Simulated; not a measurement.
One input on several machines: PBE with gradient, C12O24 (carbon dioxide cluster)

Program: an electronic-structure code. No other job shared the machine, and each run was timed once from launch to exit. Hardware: an Arm Neoverse N1 node (56 of its 64 cores, memory capped at 64 GiB); a node with four NVIDIA GB300 Max-Q cards and 144 Grace (Neoverse V2) cores; a node with four NVIDIA GB200 cards and 144 Grace (Neoverse V2) cores; a node with eight NVIDIA H100 80GB cards and 96 AMD EPYC 7R13 cores; an Intel Xeon 6975P-C node (Granite Rapids, 96 cores, 192 hardware threads, 360 GiB). Times and memory are rounded to two significant figures, and ratios are formed from the unrounded values. A row is a single run, so small differences between rows aren't established. System services beside the runs took up to 4 cores (rounded up). Runs with a thread on every core shared the cores with them. Precision is the program's default, which can work at lower precision in parts of a run. Card memory is the largest of readings taken every 0.4 s, so short peaks can be missed, and it isn't given for runs under about 3 s. It shows what a run took, which needn't be the least that it can run in: the program holds more work at once where threads and free memory allow. The program fits or factors the two-electron integrals of a Gaussian basis by default. It has two schemes, and a run can build a set of factors by either or by both: the log gives each set's size, with a bound on the integrals' error for one scheme and none for the other.

Commands are shown without the flags for output files and display.

| Quantity | Value |
| --- | --- |
| atoms | 36 |
| electrons | 264 |
| basis | def2-tzvpp |
| basis functions | 1116 |
| integral factors (in one run; the count can differ a little by machine) | 5784 (no error bound) |

Input:

```yaml
crystal:
  periodic: [false, false, false]
  atoms:
    - { symbol: C, position_ang: [0.0000, 0.0000, 0.0000] }
    - { symbol: O, position_ang: [0.2170, 1.1010, 0.2937] }
    - { symbol: O, position_ang: [-0.2170, -1.1010, -0.2937] }
    # ... 32 more atoms, left out here ...
    - { symbol: O, position_ang: [3.8552, 0.8309, 9.5169] }
basis:
  gaussian: { orbitals: def2-tzvpp }
hamiltonian: { xc: pbe }
output: { forces: true }
```

| machine share | command | wall time | stage clocks | outside them | CPU time | SCF iterations | threads | host memory (GiB) | fullest card (GiB) | remarks |
| --- | --- | --- | --- | --- | --- | --- | --- | --- | --- | --- |
| 1 × GB200 | dft run input.yaml --backend cuda --devices 1 | 5.4 s | 4.7 s | 0.77 s | 4.4 min | 25 | 144 | 1.4 | 24 |  |
| 1 × H100 | dft run input.yaml --backend cuda --devices 1 | 5.8 s | 4.6 s | 1.2 s | 2.3 min | 25 | 96 | 1.8 | 23 |  |
| 56 threads, Neoverse N1 | taskset -c 8-63 dft run input.yaml --backend cpu --max-ram 64GiB | 9.5 s | 9.3 s | 0.19 s | 6.1 min | 25 | 56 | 5.1 |  |  |
| 96 threads, Xeon 6975P-C | dft run input.yaml --backend cpu | 4.3 s | 4.1 s | 0.13 s | 4.7 min | 25 | 96 | 5.3 |  | workers unbound |

The stage clocks are the program's own; these runs have one, the mean-field stage. The mean-field stage is one clock over all work up to the reference state: integrals, SCF, the wait for a card to open. It also holds the gradient, which the log begins ahead of the stage's close and which has no clock of its own, so its share isn't known. Outside lie the rest of start-up and exit.

SCF iterations count the mean-field evaluations that the program logged over all starts and steps, those after a first convergence included.

«workers unbound»: the program didn't bind its workers to cores in this run.

The logs of these runs don't tell the arithmetic, which the program chooses by machine, so the machines needn't compute or store alike.

The runs on cards also kept host threads busy (see the CPU time), so differences between cards can come from their hosts too.

Among these rows the slowest by wall time (56 threads, Neoverse N1) takes 2.2 times as long as the fastest (96 threads, Xeon 6975P-C). Up to 21 % of a wall time lies outside the stage clocks (1 × H100), so the wall times show the speed at the clocked work only in part. On the stage clocks alone the slowest (56 threads, Neoverse N1) takes 2.3 times as long as the fastest (96 threads, Xeon 6975P-C).

Task: How long does the same input take on 1 × GB300 (dft run input.yaml --backend cuda --devices 1)?

Result: 9.0 s, in 25 SCF iterations, 1.5 times the time on 1 × H100; peak host memory 1.9 GiB, 8.8 GiB on the fullest card. Of the wall time 8.2 s is on the stage clocks and 0.71 s outside. On the stage clocks alone it is 1.8 times that on 1 × H100 (8.2 s against 4.6 s). The gradient lies inside the mean-field stage and has no clock of its own. The gap on the stage clocks between 1 × GB300 and 1 × H100 (8.2 s against 4.6 s) wasn't traced. By the logs the two held 6.7 GiB and 22 GiB for the integral factors and their scratch space; the logs don't say why these differ.
